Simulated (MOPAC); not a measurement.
# One shape, several levels: C18H15S+ (triphenylsulfonium)

We compute a comparison of 6 runs (AM1, PM6, PM6-D3H4, PM6-ORG, PM7) of C18H15S+ (triphenylsulfonium). 

Program for the calculation: MOPAC 23.2.5.

7 further runs of the same task are left out: 2 that didn't finish, 5 set aside as unsound or not needed.

## 1. The molecule

C18H15S+: 34 atoms, total charge +1, spin state singlet. SMILES: `c1ccc([S+](c2ccccc2)c2ccccc2)cc1`. Geometry: relaxed at PBE0-D4/def2-TZVP. This is one conformer, not always the lowest.

Some bond lengths: C1–C2 1.388 Å, C2–C3 1.384 Å, C3–C4 1.389 Å, C4–S5 1.769 Å, S5–C6 1.769 Å, C6–C7 1.387 Å, C7–C8 1.386 Å, C8–C9 1.388 Å, C9–C10 1.388 Å, C6–C11 1.389 Å, C10–C11 1.384 Å, S5–C12 1.769 Å, C12–C13 1.389 Å, C13–C14 1.384 Å, C14–C15 1.388 Å, C15–C16 1.388 Å. Some angles: C1–C2–C3 120.0°, C2–C1–C19 120.5°, C2–C3–C4 118.6°, C3–C4–S5 115.7°, C3–C4–C18 122.2°, S5–C4–C18 122.1°, C4–S5–C6 105.3°, C4–S5–C12 105.3°, C6–S5–C12 105.3°, S5–C6–C7 122.1°.

## 2. Energy and forces at AM1 (run 1)

File mol.mop:

```
AM1 DISP BONDS CHARGE=1 GRADIENTS 1SCF AUX(PRECISION=9) THREADS=1
C18H15S charge 1

C      3.588400 1    -2.202800 1     0.092600 1
C      3.642200 1    -1.349200 1    -1.000700 1
C      2.511000 1    -0.654700 1    -1.393600 1
C      1.341200 1    -0.820700 1    -0.662800 1
S     -0.050600 1     0.119900 1    -1.218300 1
C      0.059700 1     1.666100 1    -0.365300 1
C      0.810700 1     1.818600 1     0.790500 1
C      0.837800 1     3.063000 1     1.399100 1
C      0.124300 1     4.122600 1     0.856600 1
C     -0.616800 1     3.952400 1    -0.304800 1
C     -0.648100 1     2.718700 1    -0.932100 1
C     -1.466300 1    -0.691800 1    -0.534700 1
C     -2.011400 1    -1.707500 1    -1.310100 1
C     -3.110800 1    -2.394600 1    -0.824900 1
C     -3.656100 1    -2.052900 1     0.405100 1
C     -3.107500 1    -1.024300 1     1.158200 1
C     -2.001200 1    -0.331800 1     0.693100 1
C      1.266500 1    -1.673900 1     0.427900 1
C      2.406200 1    -2.368000 1     0.800600 1
H      4.473900 1    -2.751700 1     0.389800 1
H      4.563600 1    -1.231500 1    -1.557600 1
H      2.538300 1     0.004500 1    -2.253900 1
H      1.372500 1     0.989500 1     1.202000 1
H      1.422600 1     3.204200 1     2.299800 1
H      0.153600 1     5.092600 1     1.338000 1
H     -1.163200 1     4.784400 1    -0.731500 1
H     -1.212900 1     2.578200 1    -1.846700 1
H     -1.585600 1    -1.957300 1    -2.275300 1
H     -3.548400 1    -3.190300 1    -1.414900 1
H     -4.522600 1    -2.587200 1     0.775800 1
H     -3.543400 1    -0.755300 1     2.112500 1
H     -1.573300 1     0.478300 1     1.270100 1
H      0.337800 1    -1.804500 1     0.969000 1
H      2.367500 1    -3.043100 1     1.646700 1
```

Command:

```
mopac mol.mop
```

mol.out:

```text
MOPAC v23.2.5
AM1 CALCULATION RESULTS
[...]
           Empirical Formula: C18 H15 S  =    34 atoms
      MOLECULAR POINT GROUP   :   C3
[...]
     SCF FIELD WAS ACHIEVED
[...]
                              SUM =        237.86997 KCAL/MOL = FINAL HEAT OF FORMATION
          TOTAL ENERGY            =      -2697.20645 EV
          ELECTRONIC ENERGY       =     -18583.98607 EV
          CORE-CORE REPULSION     =      15886.77963 EV
          COSMO AREA              =        283.64 SQUARE ANGSTROMS
          COSMO VOLUME            =        321.13 CUBIC ANGSTROMS
          GRADIENT NORM           =        127.08646          =       21.79515 PER ATOM
          IONIZATION POTENTIAL    =         13.397241 EV
          HOMO LUMO ENERGIES (EV) =        -13.397 -4.784
          NO. OF FILLED LEVELS    =         46
          MOLECULAR WEIGHT        =        263.3765         POINT GROUP:  C3
[...]
              NET ATOMIC CHARGES AND DIPOLE CONTRIBUTIONS
  ATOM NO.   TYPE          CHARGE      No. of ELECS.   s-Pop       p-Pop
    1          C          -0.054561        4.0546     1.21995     2.83461
    2          C          -0.118097        4.1181     1.21565     2.90245
    3          C          -0.053398        4.0534     1.21132     2.84208
    4          C          -0.457591        4.4576     1.23747     3.22012
    5          S           1.239420        4.7606     1.74542     3.01516
    6          C          -0.457550        4.4576     1.23748     3.22007
    7          C          -0.066349        4.0663     1.21351     2.85284
    8          C          -0.121637        4.1216     1.21580     2.90584
    9          C          -0.054527        4.0545     1.21995     2.83458
   10          C          -0.118101        4.1181     1.21567     2.90243
   11          C          -0.053437        4.0534     1.21134     2.84210
   12          C          -0.457582        4.4576     1.23747     3.22011
[...]
 DIPOLE           X         Y         Z       TOTAL
 POINT-CHG.    -0.090     0.219    -2.217     2.230
 HYBRID         0.072    -0.175     1.770     1.780
 SUM           -0.018     0.045    -0.447     0.450
[...]
 * JOB ENDED NORMALLY *
[...]
```

It took 0.08 s on 1 thread of Arm Neoverse N1, shared host.

## 3. Energy and gradient at PM6 (run 2)

File c18h15s.mop:

```
PM6 1SCF GRADIENTS DISP CHARGE=1 BONDS AUX(PRECISION=6) THREADS=1

c1ccc([S+](c2ccccc2)c2ccccc2)cc1
C 3.588400 1 -2.202800 1 0.092600 1
C 3.642200 1 -1.349200 1 -1.000700 1
C 2.511000 1 -0.654700 1 -1.393600 1
C 1.341200 1 -0.820700 1 -0.662800 1
S -0.050600 1 0.119900 1 -1.218300 1
C 0.059700 1 1.666100 1 -0.365300 1
C 0.810700 1 1.818600 1 0.790500 1
C 0.837800 1 3.063000 1 1.399100 1
C 0.124300 1 4.122600 1 0.856600 1
C -0.616800 1 3.952400 1 -0.304800 1
C -0.648100 1 2.718700 1 -0.932100 1
C -1.466300 1 -0.691800 1 -0.534700 1
C -2.011400 1 -1.707500 1 -1.310100 1
C -3.110800 1 -2.394600 1 -0.824900 1
C -3.656100 1 -2.052900 1 0.405100 1
C -3.107500 1 -1.024300 1 1.158200 1
C -2.001200 1 -0.331800 1 0.693100 1
C 1.266500 1 -1.673900 1 0.427900 1
C 2.406200 1 -2.368000 1 0.800600 1
H 4.473900 1 -2.751700 1 0.389800 1
H 4.563600 1 -1.231500 1 -1.557600 1
H 2.538300 1 0.004500 1 -2.253900 1
H 1.372500 1 0.989500 1 1.202000 1
H 1.422600 1 3.204200 1 2.299800 1
H 0.153600 1 5.092600 1 1.338000 1
H -1.163200 1 4.784400 1 -0.731500 1
H -1.212900 1 2.578200 1 -1.846700 1
H -1.585600 1 -1.957300 1 -2.275300 1
H -3.548400 1 -3.190300 1 -1.414900 1
H -4.522600 1 -2.587200 1 0.775800 1
H -3.543400 1 -0.755300 1 2.112500 1
H -1.573300 1 0.478300 1 1.270100 1
H 0.337800 1 -1.804500 1 0.969000 1
H 2.367500 1 -3.043100 1 1.646700 1
```

Command:

```
mopac c18h15s.mop
```

c18h15s.out:

```text
MOPAC v23.2.5
PM6 CALCULATION RESULTS
[...]
           Empirical Formula: C18 H15 S  =    34 atoms
      MOLECULAR POINT GROUP   :   C3
[...]
     SCF FIELD WAS ACHIEVED
[...]
                              SUM =        229.33339 KCAL/MOL = FINAL HEAT OF FORMATION
          TOTAL ENERGY            =      -2574.28957 EV
          ELECTRONIC ENERGY       =     -18639.42257 EV
          CORE-CORE REPULSION     =      16065.13301 EV
          COSMO AREA              =        283.64 SQUARE ANGSTROMS
          COSMO VOLUME            =        321.13 CUBIC ANGSTROMS
          GRADIENT NORM           =         74.21270          =       12.72737 PER ATOM
          IONIZATION POTENTIAL    =         13.081715 EV
          HOMO LUMO ENERGIES (EV) =        -13.082 -4.169
          NO. OF FILLED LEVELS    =         46
          MOLECULAR WEIGHT        =        263.3765         POINT GROUP:  C3
[...]
              NET ATOMIC CHARGES AND DIPOLE CONTRIBUTIONS
  ATOM NO.   TYPE          CHARGE      No. of ELECS.   s-Pop       p-Pop       d-Pop
    1          C          -0.049071        4.0491     1.11006     2.93901
    2          C          -0.158797        4.1588     1.10559     3.05321
    3          C          -0.056310        4.0563     1.10199     2.95432
    4          C          -0.275635        4.2756     1.10927     3.16637
    5          S           0.768090        5.2319     1.80536     3.22663     0.19991
    6          C          -0.275608        4.2756     1.10928     3.16633
    7          C          -0.073024        4.0730     1.10305     2.96997
    8          C          -0.159722        4.1597     1.10515     3.05457
    9          C          -0.049033        4.0490     1.11006     2.93897
   10          C          -0.158776        4.1588     1.10561     3.05317
   11          C          -0.056342        4.0563     1.10201     2.95434
   12          C          -0.275599        4.2756     1.10926     3.16633
[...]
 DIPOLE           X         Y         Z       TOTAL
 POINT-CHG.    -0.036     0.090    -0.908     0.913
 HYBRID         0.032    -0.078     0.790     0.794
 SUM           -0.004     0.013    -0.118     0.118
[...]
 * JOB ENDED NORMALLY *
[...]
```

Wall time 0.1 s (1 thread of Arm Neoverse N1, shared host).

Run 3 isn't shown in full; the table further down has it.

## 4. Energy and forces at PM6-ORG (run 4)

File c18h15s.mop:

```
PM6-ORG CHARGE=1 BONDS 1SCF DISP GRADIENTS AUX(PRECISION=6) T=10M THREADS=1
gradient of C18H15S
c1ccc([S+](c2ccccc2)c2ccccc2)cc1
C      3.588400 1    -2.202800 1     0.092600 1
C      3.642200 1    -1.349200 1    -1.000700 1
C      2.511000 1    -0.654700 1    -1.393600 1
C      1.341200 1    -0.820700 1    -0.662800 1
S     -0.050600 1     0.119900 1    -1.218300 1
C      0.059700 1     1.666100 1    -0.365300 1
C      0.810700 1     1.818600 1     0.790500 1
C      0.837800 1     3.063000 1     1.399100 1
C      0.124300 1     4.122600 1     0.856600 1
C     -0.616800 1     3.952400 1    -0.304800 1
C     -0.648100 1     2.718700 1    -0.932100 1
C     -1.466300 1    -0.691800 1    -0.534700 1
C     -2.011400 1    -1.707500 1    -1.310100 1
C     -3.110800 1    -2.394600 1    -0.824900 1
C     -3.656100 1    -2.052900 1     0.405100 1
C     -3.107500 1    -1.024300 1     1.158200 1
C     -2.001200 1    -0.331800 1     0.693100 1
C      1.266500 1    -1.673900 1     0.427900 1
C      2.406200 1    -2.368000 1     0.800600 1
H      4.473900 1    -2.751700 1     0.389800 1
H      4.563600 1    -1.231500 1    -1.557600 1
H      2.538300 1     0.004500 1    -2.253900 1
H      1.372500 1     0.989500 1     1.202000 1
H      1.422600 1     3.204200 1     2.299800 1
H      0.153600 1     5.092600 1     1.338000 1
H     -1.163200 1     4.784400 1    -0.731500 1
H     -1.212900 1     2.578200 1    -1.846700 1
H     -1.585600 1    -1.957300 1    -2.275300 1
H     -3.548400 1    -3.190300 1    -1.414900 1
H     -4.522600 1    -2.587200 1     0.775800 1
H     -3.543400 1    -0.755300 1     2.112500 1
H     -1.573300 1     0.478300 1     1.270100 1
H      0.337800 1    -1.804500 1     0.969000 1
H      2.367500 1    -3.043100 1     1.646700 1
```

Command:

```
mopac c18h15s.mop
```

c18h15s.out:

```text
MOPAC v23.2.5
PM6-ORG CALCULATION RESULTS
[...]
           Empirical Formula: C18 H15 S  =    34 atoms
      MOLECULAR POINT GROUP   :   C3
[...]
     SCF FIELD WAS ACHIEVED
[...]
                              SUM =        227.25027 KCAL/MOL = FINAL HEAT OF FORMATION
          TOTAL ENERGY            =      -2542.53670 EV
          ELECTRONIC ENERGY       =     -18751.35608 EV
          CORE-CORE REPULSION     =      16208.81938 EV
          COSMO AREA              =        283.64 SQUARE ANGSTROMS
          COSMO VOLUME            =        321.13 CUBIC ANGSTROMS
          GRADIENT NORM           =         45.57671          =       7.81634 PER ATOM
          IONIZATION POTENTIAL    =         13.129544 EV
          HOMO LUMO ENERGIES (EV) =        -13.130 -4.058
          NO. OF FILLED LEVELS    =         46
          MOLECULAR WEIGHT        =        263.3765         POINT GROUP:  C3
[...]
              NET ATOMIC CHARGES AND DIPOLE CONTRIBUTIONS
  ATOM NO.   TYPE          CHARGE      No. of ELECS.   s-Pop       p-Pop       d-Pop
    1          C           0.014409        3.9856     1.03769     2.94790
    2          C          -0.054340        4.0543     1.03243     3.02191
    3          C           0.006031        3.9940     1.02970     2.96427
    4          C          -0.220900        4.2209     1.05302     3.16788
    5          S           0.666139        5.3339     1.82147     3.33648     0.17591
    6          C          -0.220874        4.2209     1.05302     3.16785
    7          C          -0.017379        4.0174     1.03007     2.98731
    8          C          -0.053410        4.0534     1.03187     3.02154
    9          C           0.014452        3.9855     1.03769     2.94786
   10          C          -0.054319        4.0543     1.03245     3.02187
   11          C           0.006035        3.9940     1.02971     2.96426
   12          C          -0.220863        4.2209     1.05301     3.16785
[...]
 DIPOLE           X         Y         Z       TOTAL
 POINT-CHG.    -0.041     0.102    -1.028     1.034
 HYBRID         0.030    -0.074     0.748     0.752
 SUM           -0.011     0.028    -0.280     0.282
[...]
 * JOB ENDED NORMALLY *
[...]
```

It took 0.1 s on 1 thread of Arm Neoverse N1, shared host.

Run 5 isn't shown in full; the table further down has it.

## 5. Energy and forces at PM7 (run 6)

File calc.mop:

```
DISP CHARGE=1 SINGLET 1SCF GRADIENTS BONDS PM7 AUX(PRECISION=6) T=10M THREADS=1
job C18H15S

C 3.588400 1 -2.202800 1 0.092600 1
C 3.642200 1 -1.349200 1 -1.000700 1
C 2.511000 1 -0.654700 1 -1.393600 1
C 1.341200 1 -0.820700 1 -0.662800 1
S -0.050600 1 0.119900 1 -1.218300 1
C 0.059700 1 1.666100 1 -0.365300 1
C 0.810700 1 1.818600 1 0.790500 1
C 0.837800 1 3.063000 1 1.399100 1
C 0.124300 1 4.122600 1 0.856600 1
C -0.616800 1 3.952400 1 -0.304800 1
C -0.648100 1 2.718700 1 -0.932100 1
C -1.466300 1 -0.691800 1 -0.534700 1
C -2.011400 1 -1.707500 1 -1.310100 1
C -3.110800 1 -2.394600 1 -0.824900 1
C -3.656100 1 -2.052900 1 0.405100 1
C -3.107500 1 -1.024300 1 1.158200 1
C -2.001200 1 -0.331800 1 0.693100 1
C 1.266500 1 -1.673900 1 0.427900 1
C 2.406200 1 -2.368000 1 0.800600 1
H 4.473900 1 -2.751700 1 0.389800 1
H 4.563600 1 -1.231500 1 -1.557600 1
H 2.538300 1 0.004500 1 -2.253900 1
H 1.372500 1 0.989500 1 1.202000 1
H 1.422600 1 3.204200 1 2.299800 1
H 0.153600 1 5.092600 1 1.338000 1
H -1.163200 1 4.784400 1 -0.731500 1
H -1.212900 1 2.578200 1 -1.846700 1
H -1.585600 1 -1.957300 1 -2.275300 1
H -3.548400 1 -3.190300 1 -1.414900 1
H -4.522600 1 -2.587200 1 0.775800 1
H -3.543400 1 -0.755300 1 2.112500 1
H -1.573300 1 0.478300 1 1.270100 1
H 0.337800 1 -1.804500 1 0.969000 1
H 2.367500 1 -3.043100 1 1.646700 1
```

Command:

```
mopac calc.mop
```

calc.out:

```text
MOPAC v23.2.5
PM7 CALCULATION RESULTS
[...]
           Empirical Formula: C18 H15 S  =    34 atoms
      MOLECULAR POINT GROUP   :   C3
[...]
     SCF FIELD WAS ACHIEVED
[...]
                              SUM =        223.97607 KCAL/MOL = FINAL HEAT OF FORMATION
          TOTAL ENERGY            =      -2582.70266 EV
          ELECTRONIC ENERGY       =     -18559.55470 EV
          CORE-CORE REPULSION     =      15976.85204 EV
          COSMO AREA              =        283.64 SQUARE ANGSTROMS
          COSMO VOLUME            =        321.13 CUBIC ANGSTROMS
          GRADIENT NORM           =         52.23706          =       8.95858 PER ATOM
          IONIZATION POTENTIAL    =         13.184741 EV
          HOMO LUMO ENERGIES (EV) =        -13.185 -4.484
          NO. OF FILLED LEVELS    =         46
          MOLECULAR WEIGHT        =        263.3765         POINT GROUP:  C3
[...]
              NET ATOMIC CHARGES AND DIPOLE CONTRIBUTIONS
  ATOM NO.   TYPE          CHARGE      No. of ELECS.   s-Pop       p-Pop       d-Pop
    1          C          -0.063271        4.0633     1.09211     2.97116
    2          C          -0.143715        4.1437     1.08324     3.06048
    3          C          -0.074200        4.0742     1.08434     2.98986
    4          C          -0.291893        4.2919     1.08353     3.20836
    5          S           0.848220        5.1518     1.75211     3.19916     0.20051
    6          C          -0.291873        4.2919     1.08354     3.20833
    7          C          -0.100947        4.1009     1.08539     3.01556
    8          C          -0.141633        4.1416     1.08290     3.05873
    9          C          -0.063236        4.0632     1.09212     2.97112
   10          C          -0.143697        4.1437     1.08326     3.06043
   11          C          -0.074207        4.0742     1.08436     2.98985
   12          C          -0.291856        4.2919     1.08353     3.20833
[...]
 DIPOLE           X         Y         Z       TOTAL
 POINT-CHG.    -0.046     0.115    -1.153     1.160
 HYBRID         0.044    -0.107     1.088     1.094
 SUM           -0.001     0.007    -0.066     0.066
[...]
 * JOB ENDED NORMALLY *
[...]
```

It took 0.1 s on 1 thread of Arm Neoverse N1, shared host.

## 6. All runs side by side

| run | level | task | keywords | heat of formation (kcal/mol) | HOMO energy (eV) | LUMO energy (eV) | HOMO–LUMO gap (eV) | wall time |
| --- | --- | --- | --- | --- | --- | --- | --- | --- |
| 1 | AM1 | gradient | BONDS DISP | 237.87 | -13.40 | -4.78 | 8.61 | 0.08 s |
| 2 | PM6 | gradient | BONDS DISP | 229.33 | -13.08 | -4.17 | 8.91 | 0.1 s |
| 3 | PM6-D3H4 | gradient | BONDS DISP | 222.93 | -13.08 | -4.17 | 8.91 | 0.1 s |
| 4 | PM6-ORG | gradient | BONDS DISP | 227.25 | -13.13 | -4.06 | 9.07 | 0.1 s |
| 5 | PM6-ORG (COSMO dichloromethane) | properties | DISP LOCALIZE | 195.39 | -10.37 | -1.25 | 9.11 | 0.14 s |
| 6 | PM7 | gradient | BONDS DISP | 223.98 | -13.19 | -4.48 | 8.70 | 0.1 s |

## 7. Results

```
                                        quantity           value
                             run 6: total energy    -94.91257 Eh
                              run 6: HOMO energy       -13.19 eV
                              run 6: LUMO energy        -4.48 eV
                            run 6: HOMO–LUMO gap         8.70 eV
                        run 6: dispersion energy   -37.75 kJ/mol
run 6: heat of formation at this unrelaxed shape  224.0 kcal/mol
                 run 6: largest force on an atom      0.835 eV/Å
```

**Reading.** The HOMO–LUMO gap runs from 8.61 eV (AM1) to 9.11 eV (PM6-ORG). The two ends differ in method and solvent. All runs together took 0.62 s, the longest 0.14 s.
